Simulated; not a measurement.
# C12H20O4Sn: relaxing the atoms

The task, for C12H20O4Sn: 2 runs in a chain (relaxing the atoms).

Method: DFT PBE+D3(BJ), Gaussian basis def2-SVP, and further levels as typed in the inputs.

## (1) The structure to begin with

Bond lengths (14 of 38 bonds, heavy atoms first): Sn1–O2 2.180 Å, Sn1–O3 2.180 Å, O2–C4 1.288 Å, O3–C5 1.288 Å, C4–C6 1.404 Å, C5–C6 1.404 Å, C4–C8 1.506 Å, C5–C9 1.506 Å, Sn1–O16 2.180 Å, Sn1–O17 2.180 Å, O16–C18 1.288 Å, O17–C19 1.288 Å, C18–C20 1.404 Å, C19–C20 1.404 Å. Angles (14 of 73 angles, heavy atoms first): Sn1–O2–C4 126.4°, O2–Sn1–O3 86.0°, O2–Sn1–O16 180.0°, O2–Sn1–O17 94.0°, O2–Sn1–C30 90.0°, O2–Sn1–C31 90.0°, O3–Sn1–O16 94.0°, O3–Sn1–O17 180.0°, O3–Sn1–C30 90.0°, O3–Sn1–C31 90.0°, O16–Sn1–O17 86.0°, O16–Sn1–C30 90.0°, O16–Sn1–C31 90.0°, O17–Sn1–C30 90.0°.

As a file:

```xyz
37

Sn    0.0000    0.0000    0.0000
O     1.5943    1.4868    0.0000
O     1.5943   -1.4868    0.0000
C     2.8600    1.2500    0.0000
C     2.8600   -1.2500    0.0000
C     3.5000    0.0000    0.0000
H     4.5800    0.0000    0.0000
C     3.7000    2.5000    0.0000
C     3.7000   -2.5000    0.0000
H     3.9024    2.8013   -1.0279
H     3.1636    3.2978    0.5139
H     4.6413    2.3048    0.5139
H     3.9024   -2.8013   -1.0279
H     4.6413   -2.3048    0.5139
H     3.1636   -3.2978    0.5139
O    -1.5943   -1.4868    0.0000
O    -1.5943    1.4868    0.0000
C    -2.8600   -1.2500    0.0000
C    -2.8600    1.2500    0.0000
C    -3.5000    0.0000    0.0000
H    -4.5800    0.0000    0.0000
C    -3.7000   -2.5000    0.0000
C    -3.7000    2.5000    0.0000
H    -3.9024   -2.8013   -1.0279
H    -3.1636   -3.2978    0.5139
H    -4.6413   -2.3048    0.5139
H    -3.9024    2.8013   -1.0279
H    -4.6413    2.3048    0.5139
H    -3.1636    3.2978    0.5139
C     0.0000    0.0000    2.1200
C     0.0000    0.0000   -2.1200
H    -1.0279    0.0000    2.4830
H     0.5139   -0.8902    2.4830
H     0.5139    0.8902    2.4830
H    -1.0279    0.0000   -2.4830
H     0.5139    0.8902   -2.4830
H     0.5139   -0.8902   -2.4830
```

## (2) Relaxing the atoms: C12H20O4Sn

The input, input.yaml:

```yaml
relax:
  f_tol: 0.003
  max_steps: 200
crystal:
  periodic: [false, false, false]
  atoms:
    - { symbol: Sn, position_ang: [0.0, 0.0, 0.0] }
    - { symbol: O, position_ang: [1.59435, 1.48676, 0.0] }
    - { symbol: O, position_ang: [1.59435, -1.48676, 0.0] }
    - { symbol: C, position_ang: [2.86, 1.25, 0.0] }
    - { symbol: C, position_ang: [2.86, -1.25, 0.0] }
    - { symbol: C, position_ang: [3.5, 0.0, 0.0] }
    - { symbol: H, position_ang: [4.58, 0.0, 0.0] }
    - { symbol: C, position_ang: [3.7, 2.5, 0.0] }
    - { symbol: C, position_ang: [3.7, -2.5, 0.0] }
    - { symbol: H, position_ang: [3.90245, 2.80127, -1.02787] }
    - { symbol: H, position_ang: [3.16362, 3.29776, 0.51394] }
    - { symbol: H, position_ang: [4.64129, 2.30477, 0.51394] }
    - { symbol: H, position_ang: [3.90245, -2.80127, -1.02787] }
    - { symbol: H, position_ang: [4.64129, -2.30477, 0.51394] }
    - { symbol: H, position_ang: [3.16362, -3.29776, 0.51394] }
    - { symbol: O, position_ang: [-1.59435, -1.48676, 0.0] }
    - { symbol: O, position_ang: [-1.59435, 1.48676, 0.0] }
    - { symbol: C, position_ang: [-2.86, -1.25, 0.0] }
    - { symbol: C, position_ang: [-2.86, 1.25, 0.0] }
    - { symbol: C, position_ang: [-3.5, 0.0, 0.0] }
    - { symbol: H, position_ang: [-4.58, 0.0, 0.0] }
    - { symbol: C, position_ang: [-3.7, -2.5, 0.0] }
    - { symbol: C, position_ang: [-3.7, 2.5, 0.0] }
    - { symbol: H, position_ang: [-3.90245, -2.80127, -1.02787] }
    - { symbol: H, position_ang: [-3.16362, -3.29776, 0.51394] }
    - { symbol: H, position_ang: [-4.64129, -2.30477, 0.51394] }
    - { symbol: H, position_ang: [-3.90245, 2.80127, -1.02787] }
    - { symbol: H, position_ang: [-4.64129, 2.30477, 0.51394] }
    - { symbol: H, position_ang: [-3.16362, 3.29776, 0.51394] }
    - { symbol: C, position_ang: [0.0, 0.0, 2.12] }
    - { symbol: C, position_ang: [0.0, 0.0, -2.12] }
    - { symbol: H, position_ang: [-1.02787, 0.0, 2.48297] }
    - { symbol: H, position_ang: [0.51394, -0.89016, 2.48297] }
    - { symbol: H, position_ang: [0.51394, 0.89016, 2.48297] }
    - { symbol: H, position_ang: [-1.02787, 0.0, -2.48297] }
    - { symbol: H, position_ang: [0.51394, 0.89016, -2.48297] }
    - { symbol: H, position_ang: [0.51394, -0.89016, -2.48297] }
basis:
  gaussian: { orbitals: def2-SVP }
hamiltonian:
  xc: pbe
  dispersion: d3bj
```

The run is started by

```console
$ dft run input.yaml --threads 8 --pin off --max-ram 20480MiB --backend cpu --events-out ev --progress --plain --runs-dir out
```

Log:

```text
Warning: RAYON_NUM_THREADS=8 ignored (pool sized by the plan → 8); use --threads N
The last accepted step is kept in <dir> (removed where the run ends without a failure and the disk answers)
Engine: dft, x86_64-unknown-linux-gnu
Functional definition: PBE
  parameter kappa = 0.804
  parameter beta = 0.06672455060314922
  exchange = pbe_x(kappa = kappa, mu = beta*pi^2/3)
  correlation = pbe_c(beta = beta)
3919 factors; their error is unknown
mean field evaluation 1: about -26709.6311 eV, gradient 1.3e2 eV
mean field evaluation 2: about -26667.0937 eV, gradient 1.8e2 eV
mean field evaluation 4: about -26749.9689 eV, gradient 2.0e1 eV
mean field evaluation 8: about -26750.7468 eV, gradient 3.4e-1 eV
mean field evaluation 16: about -26750.5809 eV, gradient 7.3e-3 eV
mean field -26750.58092069 eV, -983.0657166404 hartree, gradient 2.2e-5 eV, S^2 0.000000; 0 other end points of the search recorded, 0 dependent functions left out
[... from here on, the SCF cycles and remarks between the steps are left out, and one step in 5 is shown ...]
relax step   1: F+E_penalty+E_count = -26751.71456848 eV  Δ(F+E_penalty+E_count) = +0.000e0 eV  max|allowed force component| = 8.139e-1 eV/Å  Δτ_max = 0.0000 Å  (40 SCF iters, accepted)
relax step   2: F+E_penalty+E_count = -26751.98248859 eV  Δ(F+E_penalty+E_count) = -2.679e-1 eV  max|allowed force component| = 2.984e-1 eV/Å  Δτ_max = 0.1274 Å  (36 SCF iters, accepted)
relax step   5: F+E_penalty+E_count = -26752.01491236 eV  Δ(F+E_penalty+E_count) = -2.058e-3 eV  max|allowed force component| = 3.594e-2 eV/Å  Δτ_max = 0.0082 Å  (38 SCF iters, accepted)
relax step  10: F+E_penalty+E_count = -26752.02988113 eV  Δ(F+E_penalty+E_count) = +2.343e-3 eV  max|allowed force component| = 2.693e-1 eV/Å  Δτ_max = 0.0803 Å  (34 SCF iters, rejected (line search))
relax step  15: F+E_penalty+E_count = -26752.04285931 eV  Δ(F+E_penalty+E_count) = -1.183e-3 eV  max|allowed force component| = 5.887e-2 eV/Å  Δτ_max = 0.0161 Å  (38 SCF iters, accepted)
relax step  20: F+E_penalty+E_count = -26752.04488615 eV  Δ(F+E_penalty+E_count) = -1.101e-4 eV  max|allowed force component| = 3.611e-2 eV/Å  Δτ_max = 0.0326 Å  (36 SCF iters, accepted)
relax step  25: F+E_penalty+E_count = -26752.04505282 eV  Δ(F+E_penalty+E_count) = -1.654e-5 eV  max|allowed force component| = 8.425e-3 eV/Å  Δτ_max = 0.0089 Å  (36 SCF iters, accepted)
relax step  30: F+E_penalty+E_count = -26752.04515203 eV  Δ(F+E_penalty+E_count) = -1.178e-5 eV  max|allowed force component| = 1.156e-2 eV/Å  Δτ_max = 0.0070 Å  (36 SCF iters, accepted)
relax step  35: F+E_penalty+E_count = -26752.04519325 eV  Δ(F+E_penalty+E_count) = -4.132e-6 eV  max|allowed force component| = 3.258e-3 eV/Å  Δτ_max = 0.0033 Å  (28 SCF iters, accepted)
relax step  40: F+E_penalty+E_count = -26752.04521132 eV  Δ(F+E_penalty+E_count) = -5.488e-6 eV  max|allowed force component| = 1.026e-2 eV/Å  Δτ_max = 0.0050 Å  (29 SCF iters, accepted)
relax step  45: F+E_penalty+E_count = -26752.04499253 eV  Δ(F+E_penalty+E_count) = +2.670e-4 eV  max|allowed force component| = 6.589e-2 eV/Å  Δτ_max = 0.0975 Å  (35 SCF iters, rejected (line search))
relax step  50: F+E_penalty+E_count = -26752.04546480 eV  Δ(F+E_penalty+E_count) = -8.767e-5 eV  max|allowed force component| = 1.483e-2 eV/Å  Δτ_max = 0.0284 Å  (35 SCF iters, accepted)
relax step  55: F+E_penalty+E_count = -26752.04604720 eV  Δ(F+E_penalty+E_count) = -1.470e-4 eV  max|allowed force component| = 3.840e-2 eV/Å  Δτ_max = 0.0096 Å  (38 SCF iters, accepted)
relax step  60: F+E_penalty+E_count = -26752.04744693 eV  Δ(F+E_penalty+E_count) = -5.425e-4 eV  max|allowed force component| = 4.151e-2 eV/Å  Δτ_max = 0.0716 Å  (35 SCF iters, accepted)
relax step  65: F+E_penalty+E_count = -26752.04832854 eV  Δ(F+E_penalty+E_count) = -3.878e-4 eV  max|allowed force component| = 4.282e-3 eV/Å  Δτ_max = 0.0229 Å  (37 SCF iters, accepted)
relax step  70: F+E_penalty+E_count = -26752.05041005 eV  Δ(F+E_penalty+E_count) = -5.297e-4 eV  max|allowed force component| = 2.554e-2 eV/Å  Δτ_max = 0.0549 Å  (36 SCF iters, accepted)
relax step  75: F+E_penalty+E_count = -26752.05250418 eV  Δ(F+E_penalty+E_count) = -4.966e-4 eV  max|allowed force component| = 3.892e-2 eV/Å  Δτ_max = 0.0785 Å  (35 SCF iters, accepted)
relax step  80: F+E_penalty+E_count = -26752.05274680 eV  Δ(F+E_penalty+E_count) = +4.867e-4 eV  max|allowed force component| = 8.777e-2 eV/Å  Δτ_max = 0.1196 Å  (33 SCF iters, rejected (line search))
relax step  85: F+E_penalty+E_count = -26752.05371787 eV  Δ(F+E_penalty+E_count) = -9.600e-5 eV  max|allowed force component| = 1.609e-2 eV/Å  Δτ_max = 0.0290 Å  (36 SCF iters, accepted)
relax step  90: F+E_penalty+E_count = -26752.05406162 eV  Δ(F+E_penalty+E_count) = -7.241e-5 eV  max|allowed force component| = 1.452e-2 eV/Å  Δτ_max = 0.0431 Å  (36 SCF iters, accepted)
relax step  95: F+E_penalty+E_count = -26752.05421930 eV  Δ(F+E_penalty+E_count) = -1.889e-5 eV  max|allowed force component| = 2.469e-2 eV/Å  Δτ_max = 0.0318 Å  (37 SCF iters, accepted)
relax step 100: F+E_penalty+E_count = -26752.05430563 eV  Δ(F+E_penalty+E_count) = -6.579e-6 eV  max|allowed force component| = 6.597e-3 eV/Å  Δτ_max = 0.0115 Å  (37 SCF iters, accepted)
relax step 105: F+E_penalty+E_count = -26752.05432447 eV  Δ(F+E_penalty+E_count) = +2.006e-6 eV  max|allowed force component| = 6.606e-3 eV/Å  Δτ_max = 0.0179 Å  (38 SCF iters, rejected (line search))
relax step 110: F+E_penalty+E_count = -26752.05434105 eV  Δ(F+E_penalty+E_count) = -3.627e-6 eV  max|allowed force component| = 1.720e-3 eV/Å  Δτ_max = 0.0015 Å  (28 SCF iters, accepted)
[... 2 lines left out ...]
mean field -26750.94129034 eV, -983.0789599806 hartree, gradient 1.1e-5 eV, S^2 0.000000; 1 other end points of the search recorded, 0 dependent functions left out
[... 2 lines left out ...]
Total energy: -26752.05441066 eV, -983.1198663979 hartree
Atom 0 at    -0.000047    -0.016050    -0.003524 Å, force    -0.001169    -0.000284    -0.000532 eV/Å
Atom 1 at     1.627157     1.519989     0.145741 Å, force    -0.000620     0.000386     0.000702 eV/Å
Atom 2 at     1.674045    -1.510055     0.142969 Å, force    -0.001207    -0.000556     0.000269 eV/Å
Atom 3 at     2.881569     1.298110     0.009096 Å, force     0.000556     0.000039    -0.001720 eV/Å
Atom 4 at     2.920565    -1.250668     0.006051 Å, force     0.000801    -0.000355    -0.000720 eV/Å
Atom 5 at     3.514274     0.033518    -0.097045 Å, force     0.000442     0.000234     0.000112 eV/Å
Atom 6 at     4.606174     0.050574    -0.213237 Å, force     0.000529     0.000127    -0.000030 eV/Å
Atom 7 at     3.742529     2.543560    -0.022410 Å, force     0.000205     0.000057     0.000601 eV/Å
Atom 8 at     3.819812    -2.468821    -0.029473 Å, force    -0.000036     0.000182     0.000354 eV/Å
Atom 9 at     3.399742     3.200538    -0.847728 Å, force    -0.000059    -0.000145    -0.000193 eV/Å
Atom 10 at     3.587457     3.113608     0.916540 Å, force     0.000004     0.000230     0.000011 eV/Å
Atom 11 at     4.819300     2.327299    -0.145719 Å, force     0.000254    -0.000038     0.000083 eV/Å
Atom 12 at     3.497066    -3.133544    -0.856662 Å, force    -0.000090    -0.000071    -0.000322 eV/Å
Atom 13 at     4.889339    -2.219108    -0.152671 Å, force     0.000453     0.000067     0.000013 eV/Å
Atom 14 at     3.682979    -3.046223     0.907809 Å, force    -0.000151    -0.000095     0.000101 eV/Å
Atom 15 at    -1.655034    -1.530817    -0.156173 Å, force    -0.000908     0.000365     0.000491 eV/Å
Atom 16 at    -1.647413     1.499157    -0.145888 Å, force    -0.001145    -0.000211     0.001085 eV/Å
Atom 17 at    -2.904211    -1.288377    -0.012189 Å, force     0.000979    -0.000100    -0.000117 eV/Å
Atom 18 at    -2.898189     1.260610    -0.003720 Å, force     0.000575     0.000161     0.000095 eV/Å
Atom 19 at    -3.513993    -0.012495     0.100250 Å, force     0.000084    -0.000158    -0.000086 eV/Å
Atom 20 at    -4.605469    -0.010099     0.221761 Å, force     0.000306     0.000046    -0.000051 eV/Å
Atom 21 at    -3.787450    -2.518236     0.021231 Å, force     0.000032    -0.000035    -0.000095 eV/Å
Atom 22 at    -3.774946     2.494707     0.037482 Å, force     0.000055     0.000127     0.000015 eV/Å
Atom 23 at    -3.644640    -3.091125    -0.917915 Å, force     0.000005     0.000118     0.000193 eV/Å
Atom 24 at    -3.454663    -3.181055     0.846012 Å, force     0.000011    -0.000037    -0.000039 eV/Å
Atom 25 at    -4.859929    -2.282860     0.147118 Å, force     0.000128    -0.000064    -0.000058 eV/Å
Atom 26 at    -3.628346     3.073342    -0.897536 Å, force    -0.000003     0.000066    -0.000033 eV/Å
Atom 27 at    -4.848696     2.263900     0.160854 Å, force     0.000115    -0.000020    -0.000063 eV/Å
Atom 28 at    -3.439454     3.150126     0.867081 Å, force    -0.000072    -0.000123    -0.000207 eV/Å
Atom 29 at    -0.205505    -0.037131     2.135464 Å, force    -0.000731     0.000205     0.000200 eV/Å
Atom 30 at     0.205598    -0.026027    -2.142482 Å, force     0.000870    -0.000509    -0.000439 eV/Å
Atom 31 at    -1.278247    -0.022275     2.401699 Å, force    -0.000392     0.000031     0.000508 eV/Å
Atom 32 at     0.276368    -0.956559     2.515623 Å, force    -0.000038    -0.000116    -0.000434 eV/Å
Atom 33 at     0.306659     0.856710     2.536411 Å, force     0.000059     0.000218    -0.000081 eV/Å
Atom 34 at    -0.322354     0.859840    -2.540624 Å, force     0.000087     0.000274     0.000511 eV/Å
Atom 35 at     1.277904     0.008594    -2.408626 Å, force     0.000162    -0.000022    -0.000286 eV/Å
Atom 36 at    -0.259930    -0.952656    -2.525529 Å, force    -0.000090     0.000006     0.000160 eV/Å
Dipole moment:     0.000339     0.005106     0.002443 e Å
```

It took 7.8 min on 8 threads of Intel Xeon Platinum 8488C (Sapphire Rapids), shared host; peak memory 1 GiB.

Relaxation path:

```
step  energy from step 1 (eV)  largest force component (eV/Å)
   1                   0.0000                          0.8139
   2                  -0.2679                          0.2984
   3                  -0.2891                          0.1626
   4                  -0.2983                          0.0683
   5                  -0.3003                          0.0359
   6                  -0.3050                          0.0569
   7                  -0.3099                          0.0737
   8                  -0.3134                          0.0992
   9                  -0.3177                          0.1236
  10                  -0.3153                          0.2693
  11                  -0.3227                          0.0550
  12                  -0.3230                          0.0547
  13                  -0.3261                          0.0595
  14                  -0.3271                          0.0908
  15                  -0.3283                          0.0589
  16                  -0.3296                          0.0137
  17                  -0.3300                          0.0216
  18                  -0.3300                          0.0548
  19                  -0.3302                          0.0197
  20                  -0.3303                          0.0361
  21                  -0.3303                          0.0400
  22                  -0.3304                          0.0097
  23                  -0.3304                          0.0071
  24                  -0.3305                          0.0073
  25                  -0.3305                          0.0084
  26                  -0.3305                          0.0088
  27                  -0.3305                          0.0152
  28                  -0.3306                          0.0145
  29                  -0.3306                          0.0088
  30                  -0.3306                          0.0116
  31                  -0.3306                          0.0154
  32                  -0.3306                          0.0144
  33                  -0.3306                          0.0103
  34                  -0.3306                          0.0063
  35                  -0.3306                          0.0033
  36                  -0.3306                          0.0109
  37                  -0.3306                          0.0022
  38                  -0.3306                          0.0077
  39                  -0.3306                          0.0127
  40                  -0.3306                          0.0103
  41                  -0.3307                          0.0063
  42                  -0.3307                          0.0069
  43                  -0.3307                          0.0198
  44                  -0.3307                          0.0081
  45                  -0.3304                          0.0659
  46                  -0.3307                          0.0118
  47                  -0.3307                          0.0190
  48                  -0.3305                          0.0672
  49                  -0.3308                          0.0165
  50                  -0.3309                          0.0148
  51                  -0.3309                          0.0315
  52                  -0.3310                          0.0275
  53                  -0.3312                          0.0263
  54                  -0.3313                          0.0540
  55                  -0.3315                          0.0384
  56                  -0.3317                          0.0171
  57                  -0.3319                          0.0438
  58                  -0.3321                          0.0663
  59                  -0.3323                          0.0533
  60                  -0.3329                          0.0415
  61                  -0.3319                          0.1949
  62                  -0.3334                          0.0460
  63                  -0.3330                          0.0961
  64                  -0.3330                          0.1264
  65                  -0.3338                          0.0043
  66                  -0.3342                          0.0108
  67                  -0.3347                          0.0566
  68                  -0.3347                          0.1386
  69                  -0.3353                          0.0198
  70                  -0.3358                          0.0255
  71                  -0.3363                          0.0750
  72                  -0.3365                          0.0835
  73                  -0.3371                          0.0476
  74                  -0.3374                          0.0146
  75                  -0.3379                          0.0389
  76                  -0.3381                          0.0737
  77                  -0.3383                          0.0332
  78                  -0.3385                          0.0094
  79                  -0.3387                          0.0090
  80                  -0.3382                          0.0878
  81                  -0.3389                          0.0209
  82                  -0.3389                          0.0315
  83                  -0.3390                          0.0085
  84                  -0.3391                          0.0280
  85                  -0.3391                          0.0161
  86                  -0.3392                          0.0326
  87                  -0.3393                          0.0093
  88                  -0.3393                          0.0063
  89                  -0.3394                          0.0126
  90                  -0.3395                          0.0145
  91                  -0.3395                          0.0130
  92                  -0.3396                          0.0112
  93                  -0.3396                          0.0094
  94                  -0.3396                          0.0137
  95                  -0.3397                          0.0247
  96                  -0.3397                          0.0170
  97                  -0.3397                          0.0115
  98                  -0.3397                          0.0064
  99                  -0.3397                          0.0063
 100                  -0.3397                          0.0066
 101                  -0.3397                          0.0049
 102                  -0.3397                          0.0033
 103                  -0.3397                          0.0089
 104                  -0.3398                          0.0025
 105                  -0.3398                          0.0066
 106                  -0.3398                          0.0018
 107                  -0.3398                          0.0042
 108                  -0.3398                          0.0035
 109                  -0.3398                          0.0041
 110                  -0.3398                          0.0017
```

Step 1 is the start. Steps 10, 18, 21, 36, 43, 45, 48, 61 and more were tried and not accepted.

Before: Bond lengths (14 of 38 bonds, heavy atoms first): Sn1–O2 2.180 Å, Sn1–O3 2.180 Å, O2–C4 1.288 Å, O3–C5 1.288 Å, C4–C6 1.404 Å, C5–C6 1.404 Å, C4–C8 1.506 Å, C5–C9 1.506 Å, Sn1–O16 2.180 Å, Sn1–O17 2.180 Å, O16–C18 1.288 Å, O17–C19 1.288 Å, C18–C20 1.404 Å, C19–C20 1.404 Å. Angles (14 of 73 angles, heavy atoms first): Sn1–O2–C4 126.4°, O2–Sn1–O3 86.0°, O2–Sn1–O16 180.0°, O2–Sn1–O17 94.0°, O2–Sn1–C30 90.0°, O2–Sn1–C31 90.0°, O3–Sn1–O16 94.0°, O3–Sn1–O17 180.0°, O3–Sn1–C30 90.0°, O3–Sn1–C31 90.0°, O16–Sn1–O17 86.0°, O16–Sn1–C30 90.0°, O16–Sn1–C31 90.0°, O17–Sn1–C30 90.0°.

After: Bond lengths (14 of 38 bonds, heavy atoms first): Sn1–O2 2.243 Å, Sn1–O3 2.249 Å, O2–C4 1.281 Å, O3–C5 1.281 Å, C4–C6 1.418 Å, C5–C6 1.419 Å, C4–C8 1.514 Å, C5–C9 1.515 Å, Sn1–O16 2.249 Å, Sn1–O17 2.243 Å, O16–C18 1.281 Å, O17–C19 1.281 Å, C18–C20 1.419 Å, C19–C20 1.418 Å. Angles (14 of 73 angles, heavy atoms first): Sn1–O2–C4 125.8°, O2–Sn1–O3 84.9°, O2–Sn1–O16 179.1°, O2–Sn1–O17 94.3°, O2–Sn1–C30 90.6°, O2–Sn1–C31 90.0°, O3–Sn1–O16 96.0°, O3–Sn1–O17 179.1°, O3–Sn1–C30 90.0°, O3–Sn1–C31 89.5°, O16–Sn1–O17 84.8°, O16–Sn1–C30 89.5°, O16–Sn1–C31 90.0°, O17–Sn1–C30 90.0°.

[end of part 1 of 2]
